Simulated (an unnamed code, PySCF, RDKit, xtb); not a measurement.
**NbCl4F: which of the isomers drawn lies lowest?**

A sample of isomers of NbCl4F is drawn. Aim: find which of them has the lowest free energy at 298.15 K, then its properties. The sample is small against all isomers, and the most stable one of this formula need not be in it. One structure proposed beforehand is put among the starts (marked given), to see whether the search confirms or beats it.

The funnel: GFN2-xTB relaxations, single points with a density functional, relaxations at PBE0-D4/def2-SVP, harmonic vibrations (at GFN2-xTB), and a last energy at a higher level. All values are calculated.

1 further run of the same task is left out (it didn't finish).

## (1) Drawing up candidates

Isomers were drawn by moving bonds and hydrogen atoms under normal valences; this is a sample, not all of them. O–O, O–halogen and N–halogen bonds and N–N–N chains are not drawn. That gives 1 candidate.

```
label                         SMILES     spin
 c160  [F][Nb]([Cl])([Cl])([Cl])[Cl]  singlet
```

Candidates are built by distance geometry, with a force field where one applies, in up to four conformers (letters a to d). 6 more come from a given structure, shaken or with two atoms exchanged.

## (2) Search with GFN2-xTB

All 9 starts are relaxed the same way. One of them, c822 (given structure with two atoms exchanged), in full:

Contents of start.xyz:

```xyz
6
c822
Cl    -2.005700    -1.197200     1.152400
Cl    -0.880500     1.206400    -1.479200
Cl     2.099000     0.746600    -1.010200
Cl     0.050100     1.662800     0.852200
F      1.031700    -1.958100     1.255900
Nb    -0.252400    -0.524500    -0.817200
```

The run is started by

```console
$ xtb start.xyz --gfn 2 --opt --uhf 2
```

Output (excerpt; [...] marks lines left out):

```text
* xtb version 6.7.1
[...]
          :  # basis functions                  54          :
[...]
          :  # electrons                        40          :
[...]
          :  Hamiltonian                  GFN2-xTB          :
[...]
          :  net charge                          0          :
          :  unpaired electrons                  2          :
[...]
   *** convergence criteria satisfied after 114 iterations ***
[...]
   *** GEOMETRY OPTIMIZATION CONVERGED AFTER 20 ITERATIONS ***
[...]
   *** convergence criteria satisfied after 3 iterations ***
[...]
         ::                     SUMMARY                     ::
         :::::::::::::::::::::::::::::::::::::::::::::::::::::
         :: total energy             -24.971560585089 Eh    ::
         :: gradient norm              0.000592927804 Eh/a0 ::
         :: HOMO-LUMO gap              1.436963967300 eV    ::
         ::.................................................::
         :: SCC energy               -24.992275163643 Eh    ::
         :: -> isotropic ES            0.032194196638 Eh    ::
         :: -> anisotropic ES         -0.001733839109 Eh    ::
         :: -> anisotropic XC         -0.001343843728 Eh    ::
         :: -> dispersion             -0.007230027088 Eh    ::
         :: repulsion energy           0.020714578555 Eh    ::
         :: add. restraining           0.000000000000 Eh    ::
         :: total charge               0.000000000001 e     ::
         :::::::::::::::::::::::::::::::::::::::::::::::::::::
[...]
        21        1.0000           -0.4085354             -11.1168 (HOMO)
        22                         -0.3557279              -9.6798 (LUMO)
[...]
     #   Z          covCN         q      C6AA      α(0)
     1  17          0.771    -0.043   100.349    15.324
     2  17          0.775    -0.098   102.030    15.451
     3  17          1.240     0.007    99.033    15.225
     4  17          1.262     0.027    98.416    15.178
     5   9          0.671    -0.253    11.811     4.057
     6  41          3.682     0.360   174.493    20.531
[...]
     #   Z sym  total        # sym  WBO       # sym  WBO       # sym  WBO
 ---------------------------------------------------------------------------
     1  17      1.639 --     6      1.380
     2  17      1.577 --     6      1.365
     3  17      1.288 --     6      0.686     4      0.470
     4  17      1.465 --     6      0.859     3      0.470
     5   9      1.303 --     6      1.129
     6  41      5.418 --     1      1.380     2      1.365     5      1.129
                             4      0.859     3      0.686
 ---------------------------------------------------------------------------
[...]
molecular dipole:
                 x           y           z       tot (Debye)
 q only:       -0.111       0.456      -0.236
   full:       -0.579       0.330      -0.346       1.909
molecular quadrupole (traceless):
[...]
          | TOTAL ENERGY              -24.971560585089 Eh   |
          | GRADIENT NORM               0.000592927804 Eh/α |
          | HOMO-LUMO GAP               1.436963967300 eV   |
           -------------------------------------------------
[...]
```

## (3) Distinct minima at GFN2-xTB

7 of the 9 relaxations converged; 2 ended on a minimum already found. 5 distinct structures remain:

```
label    start                   SMILES after     spin  energy (kcal/mol)           note
 c476  altered  [F][Nb]([Cl])([Cl])([Cl])[Cl]  singlet                0.0               
c160b    drawn  [F][Nb]([Cl])([Cl])([Cl])[Cl]  singlet                3.9               
c160c    drawn   [Cl][Cl].[F][Nb]([Cl])[Cl] ‡  singlet               44.4  loosely bound
 c822  altered  [F][Nb]([Cl])([Cl])([Cl])[Cl]  triplet               50.4               
 c051  altered  [F][Nb]([Cl])([Cl])([Cl])[Cl]  triplet               54.6
```

‡ marks the bonded skeleton alone, with all bonds drawn single: no Lewis structure was assigned that passes a check against the bond lengths.

GFN2-xTB has no spin polarisation, so it can't rank spin states and is rough for open shells.

## (4) Single points on the low minima

A choice of the minima (the low ones first, few conformers of a pattern, up to a cap) and the lowest that fell apart get a single point at r2SCAN-D4/def2-SVP on the tight-binding geometry, and one at HF/STO-3G for comparison. The first, c476:

Contents of input.yaml:

```yaml
crystal:
  periodic: [false, false, false]
  atoms:
    - {symbol: Cl, position_ang: [-1.799839, -1.168635, 0.487334]}
    - {symbol: Cl, position_ang: [1.194527, -1.019724, 1.721452]}
    - {symbol: Cl, position_ang: [1.520878, -0.503418, -1.463659]}
    - {symbol: Cl, position_ang: [0.291903, 2.051464, 1.228204]}
    - {symbol: F, position_ang: [-0.884969, 0.981738, -1.134342]}
    - {symbol: Nb, position_ang: [0.069178, 0.063713, 0.175055]}
basis:
  gaussian: {orbitals: def2-SVP}
hamiltonian: {xc: r2scan, dispersion: d4}
scf: {lower_state_search: "off"}
output: {orbitals: {seedname: orbitals}}
```

The run is started by

```console
$ dft run input.yaml --threads 2 --pin off --max-ram 5220MiB --events-out events.jsonl --progress --plain --runs-dir runs
```

Output (excerpt; [...] marks lines left out):

```text
Warning: RAYON_NUM_THREADS=2 ignored (pool sized by the plan → 2); use --threads N
Functional definition: r2SCAN
  name "r2SCAN"
[...]
1205 factors; their error is unknown
[...]
mean field -54345.08756445 eV, -1997.1451315702 hartree, gradient 2.5e-6 eV, S^2 0.000000; 0 other end points of the search recorded, 0 dependent functions left out
reference -54345.08759158 eV, -1997.1451325671 hartree; 45, 45 occupied and 72, 72 virtual orbitals, 1205 factors
Total energy: -54345.15133243 eV, -1997.1474750002 hartree
Checks for a lower state left out: stability, starts, cluster_reference, orbital_swaps, neighbouring_geometries, increment
```

It took 4.2 s on 2 threads of Arm Neoverse V2, shared host; peak memory 0.14 GiB.

Relative energies in kcal/mol, each column from its lowest structure that stays in one piece:

```
 label                         SMILES     spin  GFN2-xTB  HF/STO-3G  r2SCAN-D4/def2-SVP
 c160b  [F][Nb]([Cl])([Cl])([Cl])[Cl]  singlet       3.9        0.0                 0.0
  c476  [F][Nb]([Cl])([Cl])([Cl])[Cl]  singlet       0.0        3.1                 1.5
  c051  [F][Nb]([Cl])([Cl])([Cl])[Cl]  triplet      54.6       52.2                68.9
  c822  [F][Nb]([Cl])([Cl])([Cl])[Cl]  triplet      50.4       68.6                75.4
c160ct   [Cl][Cl].[F][Nb]([Cl])[Cl] ‡  triplet         –          –               132.7
 c160c   [Cl][Cl].[F][Nb]([Cl])[Cl] ‡  singlet      44.4      145.1               141.3
```

‡ marks the bonded skeleton alone, with all bonds drawn single: no Lewis structure was assigned that passes a check against the bond lengths.

## (5) Third filter: density-functional geometries

3 candidates are relaxed at PBE0-D4/def2-SVP (chosen among the lowest in one piece, with other spins of them). The first, c476:

Contents of input.yaml:

```yaml
crystal:
  periodic: [false, false, false]
  atoms:
    - symbol: Cl
      position_ang: [-1.799839, -1.168635, 0.487334]
    - symbol: Cl
      position_ang: [1.194527, -1.019724, 1.721452]
    - symbol: Cl
      position_ang: [1.520878, -0.503418, -1.463659]
    - symbol: Cl
      position_ang: [0.291903, 2.051464, 1.228204]
    - symbol: F
      position_ang: [-0.884969, 0.981738, -1.134342]
    - symbol: Nb
      position_ang: [0.069178, 0.063713, 0.175055]
basis:
  gaussian:
    orbitals: def2-SVP
hamiltonian:
  xc: {name: PBE0}
  dispersion: d4
scf:
  lower_state_search: off
relax:
  f_tol: 0.006
```

The run is started by

```console
$ dft run input.yaml --threads 2 --pin off --max-ram 5220MiB --events-out events.jsonl --progress --plain --runs-dir runs
```

Output (excerpt; [...] marks lines left out):

```text
Warning: RAYON_NUM_THREADS=2 ignored (pool sized by the plan → 2); use --threads N
[...]
Functional definition: PBE0
  name "PBE0"
[...]
1174 factors; integrals over basis functions are off by at most 1.8e-4 eV
[...]
mean field -54328.53562578 eV, -1996.5368590432 hartree, gradient 1.5e-6 eV, S^2 0.000000; 0 other end points of the search recorded, 0 dependent functions left out
[...]
reference -54328.53568225 eV, -1996.5368611187 hartree; 45, 45 occupied and 72, 72 virtual orbitals, 1174 factors
relax step   1: F+E_penalty+E_count = -54328.77171914 eV  Δ(F+E_penalty+E_count) = +0.000e0 eV  max|allowed force component| = 1.554e0 eV/Å  Δτ_max = 0.0000 Å  (17 SCF iters, accepted)
[...]
relax step   4: F+E_penalty+E_count = -54328.91232115 eV  Δ(F+E_penalty+E_count) = -9.204e-5 eV  max|allowed force component| = 1.934e-2 eV/Å  Δτ_max = 0.0077 Å  (16 SCF iters, accepted)
[...]
relax step   5: F+E_penalty+E_count = -54328.91242243 eV  Δ(F+E_penalty+E_count) = -1.013e-4 eV  max|allowed force component| = 7.313e-4 eV/Å  Δτ_max = 0.0039 Å  (16 SCF iters, accepted)
Total energy: -54328.91247912 eV, -1996.5507081480 hartree
Atom 0 at    -1.796799    -1.185757     0.506862 Å, force    -0.000413    -0.000015     0.000029 eV/Å
Atom 1 at     1.223583    -1.049137     1.759861 Å, force    -0.000287     0.000592    -0.000412 eV/Å
Atom 2 at     1.540084    -0.517571    -1.454166 Å, force     0.000286    -0.000005    -0.000379 eV/Å
Atom 3 at     0.303212     2.049945     1.248706 Å, force     0.000197     0.000169     0.000519 eV/Å
Atom 4 at    -0.916587     1.013998    -1.179013 Å, force     0.000434    -0.000731     0.000472 eV/Å
Atom 5 at     0.038184     0.093661     0.131795 Å, force    -0.000218    -0.000010    -0.000230 eV/Å
Dipole moment:     0.018390    -0.017689     0.025057 e Å
Checks for a lower state left out: stability, starts, cluster_reference, orbital_swaps, neighbouring_geometries, increment
```

Run time: 17 s. Hardware: 2 threads of Arm Neoverse V2, shared host; peak memory 0.23 GiB.

Energy change by step (eV): 0.0000, -0.1338, -0.1405, -0.1406, -0.1407.

After the run. Bond lengths: Cl1–Nb6 2.268 Å, Cl2–Nb6 2.316 Å, Cl3–Nb6 2.268 Å, Cl4–Nb6 2.268 Å, F5–Nb6 1.865 Å. Angles: Cl1–Nb6–Cl2 91.1°, Cl1–Nb6–Cl3 120.0°, Cl1–Nb6–Cl4 120.0°, Cl1–Nb6–F5 88.9°, Cl2–Nb6–Cl3 91.1°, Cl2–Nb6–Cl4 91.1°, Cl2–Nb6–F5 180.0°, Cl3–Nb6–Cl4 120.0°, Cl3–Nb6–F5 88.9°, Cl4–Nb6–F5 88.9°.

## (6) The relaxed candidates

```
label     spin  r2SCAN-D4/def2-SVP (kcal/mol)  PBE0-D4/def2-SVP, relaxed (kcal/mol)     time
 c476  singlet                            1.5                                   0.0     17 s
c160b  singlet                            0.0                                   0.4     17 s
 c051  triplet                           68.9                                  53.9  4.3 min
```

c476: Bond lengths: Cl1–Nb6 2.268 Å, Cl2–Nb6 2.316 Å, Cl3–Nb6 2.268 Å, Cl4–Nb6 2.268 Å, F5–Nb6 1.865 Å. Angles: Cl1–Nb6–Cl2 91.1°, Cl1–Nb6–Cl3 120.0°, Cl1–Nb6–Cl4 120.0°, Cl1–Nb6–F5 88.9°, Cl2–Nb6–Cl3 91.1°, Cl2–Nb6–Cl4 91.1°, Cl2–Nb6–F5 180.0°, Cl3–Nb6–Cl4 120.0°, Cl3–Nb6–F5 88.9°, Cl4–Nb6–F5 88.9°.

c160b: Bond lengths: Cl1–Nb6 2.316 Å, Cl2–Nb6 2.266 Å, Cl3–Nb6 2.265 Å, Cl4–Nb6 2.316 Å, F5–Nb6 1.837 Å. Angles: Cl1–Nb6–Cl2 91.5°, Cl1–Nb6–Cl3 91.5°, Cl1–Nb6–Cl4 174.4°, Cl1–Nb6–F5 87.2°, Cl2–Nb6–Cl3 114.8°, Cl2–Nb6–Cl4 91.5°, Cl2–Nb6–F5 122.7°, Cl3–Nb6–Cl4 91.5°, Cl3–Nb6–F5 122.5°, Cl4–Nb6–F5 87.2°.

c051: Bond lengths: Cl1–Nb6 2.577 Å, Cl2–Nb6 2.398 Å, Cl3–Nb6 2.312 Å, Cl4–Nb6 2.285 Å, F5–Nb6 1.832 Å. Angles: Cl1–Nb6–Cl2 64.3°, Cl1–Nb6–Cl3 160.7°, Cl1–Nb6–Cl4 91.2°, Cl1–Nb6–F5 93.1°, Cl2–Nb6–Cl3 96.4°, Cl2–Nb6–Cl4 114.2°, Cl2–Nb6–F5 118.4°, Cl3–Nb6–Cl4 96.1°, Cl3–Nb6–F5 97.7°, Cl4–Nb6–F5 123.3°.

## (7) Harmonic analysis of the finalists

The lowest few in one piece go on as finalists. In this search the thermal terms come from GFN2-xTB at its own nearest minimum. The first, c476:

Contents of start.xyz:

```xyz
6
c476
Cl    -1.796799    -1.185757     0.506862
Cl     1.223583    -1.049137     1.759861
Cl     1.540084    -0.517571    -1.454166
Cl     0.303212     2.049945     1.248706
F     -0.916587     1.013998    -1.179013
Nb     0.038184     0.093661     0.131795
```

The run is started by

```console
$ xtb start.xyz --gfn 2 --ohess tight
```

Output (excerpt; [...] marks lines left out):

```text
* xtb version 6.7.1
[...]
          :  # basis functions                  54          :
[...]
          :  # electrons                        40          :
[...]
          :  Hamiltonian                  GFN2-xTB          :
[...]
          :  net charge                          0          :
          :  unpaired electrons                  0          :
[...]
   *** convergence criteria satisfied after 37 iterations ***
[...]
   *** GEOMETRY OPTIMIZATION CONVERGED AFTER 8 ITERATIONS ***
[...]
   *** convergence criteria satisfied after 3 iterations ***
[...]
         ::                     SUMMARY                     ::
         :::::::::::::::::::::::::::::::::::::::::::::::::::::
         :: total energy             -25.051895710239 Eh    ::
         :: gradient norm              0.000194520355 Eh/a0 ::
         :: HOMO-LUMO gap              2.895150430905 eV    ::
         ::.................................................::
         :: SCC energy               -25.074997638279 Eh    ::
         :: -> isotropic ES            0.039199755682 Eh    ::
         :: -> anisotropic ES         -0.000838817659 Eh    ::
         :: -> anisotropic XC         -0.000827871931 Eh    ::
         :: -> dispersion             -0.007525825507 Eh    ::
         :: repulsion energy           0.023101928040 Eh    ::
         :: add. restraining           0.000000000000 Eh    ::
         :: total charge               0.000000000000 e     ::
         :::::::::::::::::::::::::::::::::::::::::::::::::::::
[...]
        20        2.0000           -0.4618368             -12.5672 (HOMO)
        21                         -0.3554418              -9.6721 (LUMO)
[...]
     #   Z          covCN         q      C6AA      α(0)
     1  17          0.775    -0.007    99.247    15.239
     2  17          0.791    -0.106   102.322    15.474
     3  17          0.775    -0.007    99.247    15.239
     4  17          0.775    -0.007    99.247    15.239
     5   9          0.672    -0.272    12.030     4.094
     6  41          3.740     0.399   172.971    20.424
[...]
          | TOTAL ENERGY              -25.051895710252 Eh   |
          | TOTAL ENTHALPY            -25.035560553098 Eh   |
          | TOTAL FREE ENERGY         -25.081938882304 Eh   |
          | GRADIENT NORM               0.000194537895 Eh/α |
[...]
```

## (8) Zero-point energy and free-energy terms

As xtb prints them, at 298.15 K, with its own treatment of low modes:

| label | SMILES | spin | lowest mode (cm⁻¹) | zero-point (kcal/mol) | G − E (kcal/mol) |
| --- | --- | --- | --- | --- | --- |
| c476 | [F][Nb]([Cl])([Cl])([Cl])[Cl] | singlet | 73 | 3.7 | -18.9 |
| c160b | [F][Nb]([Cl])([Cl])([Cl])[Cl] | singlet | 39 | 3.6 | -19.4 |
| c051 | [F][Nb]([Cl])([Cl])([Cl])[Cl] | triplet | 18 | 3.4 | -20.2 |

## (9) The final energy

Single points at CCSD(T)/def2-SVP + MP2/def2-TZVPP - MP2/def2-SVP on the refined geometries decide the order.

c476, CCSD(T)/def2-SVP:

Contents of input.yaml:

```yaml
basis:
  gaussian:
    orbitals: def2-SVP
crystal:
  periodic: [false, false, false]
  atoms:
    - {symbol: Cl, position_ang: [-1.796799, -1.185757, 0.506862]}
    - {symbol: Cl, position_ang: [1.223583, -1.049137, 1.759861]}
    - {symbol: Cl, position_ang: [1.540084, -0.517571, -1.454166]}
    - {symbol: Cl, position_ang: [0.303212, 2.049945, 1.248706]}
    - {symbol: F, position_ang: [-0.916587, 1.013998, -1.179013]}
    - {symbol: Nb, position_ang: [0.038184, 0.093661, 0.131795]}
correlation:
  method: ccsd_t
  frozen_orbitals: {Cl: 5, Nb: 0, F: 1}
```

The run is started by

```console
$ dft run input.yaml --threads 2 --pin off --max-ram 5220MiB --events-out events.jsonl --progress --plain --runs-dir runs
```

Output (excerpt; [...] marks lines left out):

```text
Warning: RAYON_NUM_THREADS=2 ignored (pool sized by the plan → 2); use --threads N
Functional definition: HF
  name "HF"
[...]
1093 factors; integrals over basis functions are off by at most 8.0e-4 eV
[...]
mean field -54242.91591288 eV, -1993.3903926293 hartree, gradient 5.4e-6 eV, S^2 0.000000; 0 other end points of the search recorded, 0 dependent functions left out
21 core orbitals not correlated: weight in the atoms' cores, before any rotation towards them, 1.000 or more for the frozen orbitals, at most 0.000 for the correlated occupied ones
reference -54242.91591288 eV, -1993.3903926293 hartree; 24, 24 occupied and 72, 72 virtual orbitals, 1093 factors
second order -28.88557892 eV of doubles, -0.00000000 eV of singles
cycle   1  -27.92358793 eV  change    9.6e-1 eV  update   2.5e-1
[...]
cycle  13  -29.18390984 eV  change   -3.4e-5 eV  update   7.5e-6
perturbative correction -1.19840698 eV, -0.0440406441 hartree
Total energy: -54273.29822970 eV, -1994.5069221786 hartree
```

Run time: 27 s. Hardware: 2 threads of Arm Neoverse V2, shared host; peak memory 0.59 GiB.

## (10) c476 at MP2/def2-TZVPP

input.yaml, as its differences from that of step 9:

```diff
@@ -1,4 +1 @@
-basis:
-  gaussian:
-    orbitals: def2-SVP
 crystal:
@@ -12,4 +9,4 @@
     - {symbol: Nb, position_ang: [0.038184, 0.093661, 0.131795]}
-correlation:
-  method: ccsd_t
-  frozen_orbitals: {Cl: 5, Nb: 0, F: 1}
+basis:
+  gaussian: {orbitals: def2-TZVPP}
+correlation: {method: mp2, frozen_orbitals: {Cl: 5, Nb: 0, F: 1}}
```

The run is started by

```console
$ dft run input.yaml --threads 2 --pin off --max-ram 5220MiB --events-out events.jsonl --progress --plain --runs-dir runs
```

Output:

```text
Warning: RAYON_NUM_THREADS=2 ignored (pool sized by the plan → 2); use --threads N
[... 2 set-up lines as earlier in the session ...]
  exchange = exact_x
  correlation = 0
1592 factors; integrals over basis functions are off by at most 4.3e-4 eV
mean field evaluation 1: about -54256.6893 eV, gradient 5.6e1 eV
mean field evaluation 2: about -54257.0193 eV, gradient 5.6e1 eV
mean field evaluation 4: about -54264.0934 eV, gradient 4.4e0 eV
mean field evaluation 8: about -54264.1822 eV, gradient 9.6e-1 eV
mean field evaluation 16: about -54264.1871 eV, gradient 2.5e-6 eV
mean field -54264.18711599 eV, -1994.1720949256 hartree, gradient 2.4e-6 eV, S^2 0.000000; 0 other end points of the search recorded, 0 dependent functions left out
21 core orbitals not correlated: weight in the atoms' cores, before any rotation towards them, 1.000 or more for the frozen orbitals, at most 0.000 for the correlated occupied ones
reference -54264.18711599 eV, -1994.1720949256 hartree; 24, 24 occupied and 210, 210 virtual orbitals, 1592 factors
second order -40.39988707 eV of doubles, -0.00000000 eV of singles
Total energy: -54304.58700307 eV, -1995.6567633916 hartree
```

It took 10 s on 2 threads of Arm Neoverse V2, shared host; peak memory 0.69 GiB.

## (11) c160b at CCSD(T)/def2-SVP

Contents of input.yaml:

```yaml
crystal:
  periodic: [false, false, false]
  atoms:
    - symbol: Cl
      position_ang: [1.100364, 4.472480, 0.643684]
    - symbol: Cl
      position_ang: [0.842924, 2.752593, -2.139071]
    - symbol: Cl
      position_ang: [0.586564, 1.316625, 1.387890]
    - symbol: Cl
      position_ang: [-1.760761, 1.183297, -0.903467]
    - symbol: F
      position_ang: [-1.679900, 3.850353, 0.192096]
    - symbol: Nb
      position_ang: [-0.241309, 2.759778, -0.149645]
basis:
  gaussian:
    orbitals: def2-SVP
correlation:
  method: ccsd_t
  frozen_orbitals: {Cl: 5, Nb: 0, F: 1}
```

The run is started by

```console
$ dft run input.yaml --threads 2 --pin off --max-ram 5220MiB --events-out events.jsonl --progress --plain --runs-dir runs
```

Output (excerpt; [...] marks lines left out):

```text
Warning: RAYON_NUM_THREADS=2 ignored (pool sized by the plan → 2); use --threads N
[... 2 set-up lines as earlier in the session ...]
[...]
1095 factors; integrals over basis functions are off by at most 8.6e-4 eV
[...]
mean field -54242.87598842 eV, -1993.3889254325 hartree, gradient 4.6e-6 eV, S^2 0.000000; 0 other end points of the search recorded, 0 dependent functions left out
21 core orbitals not correlated: weight in the atoms' cores, before any rotation towards them, 1.000 or more for the frozen orbitals, at most 0.000 for the correlated occupied ones
reference -54242.87598842 eV, -1993.3889254325 hartree; 24, 24 occupied and 72, 72 virtual orbitals, 1095 factors
second order -28.84691085 eV of doubles, -0.00000000 eV of singles
cycle   1  -27.89841819 eV  change    9.5e-1 eV  update   2.5e-1
[...]
cycle  12  -29.15481462 eV  change    5.1e-5 eV  update   2.8e-5
perturbative correction -1.19795853 eV, -0.0440241641 hartree
Total energy: -54273.22876157 eV, -1994.5043692721 hartree
```

Wall time 26 s (2 threads of Arm Neoverse V2, shared host); peak memory 0.58 GiB.

(Part 1 of 2 ends here.)
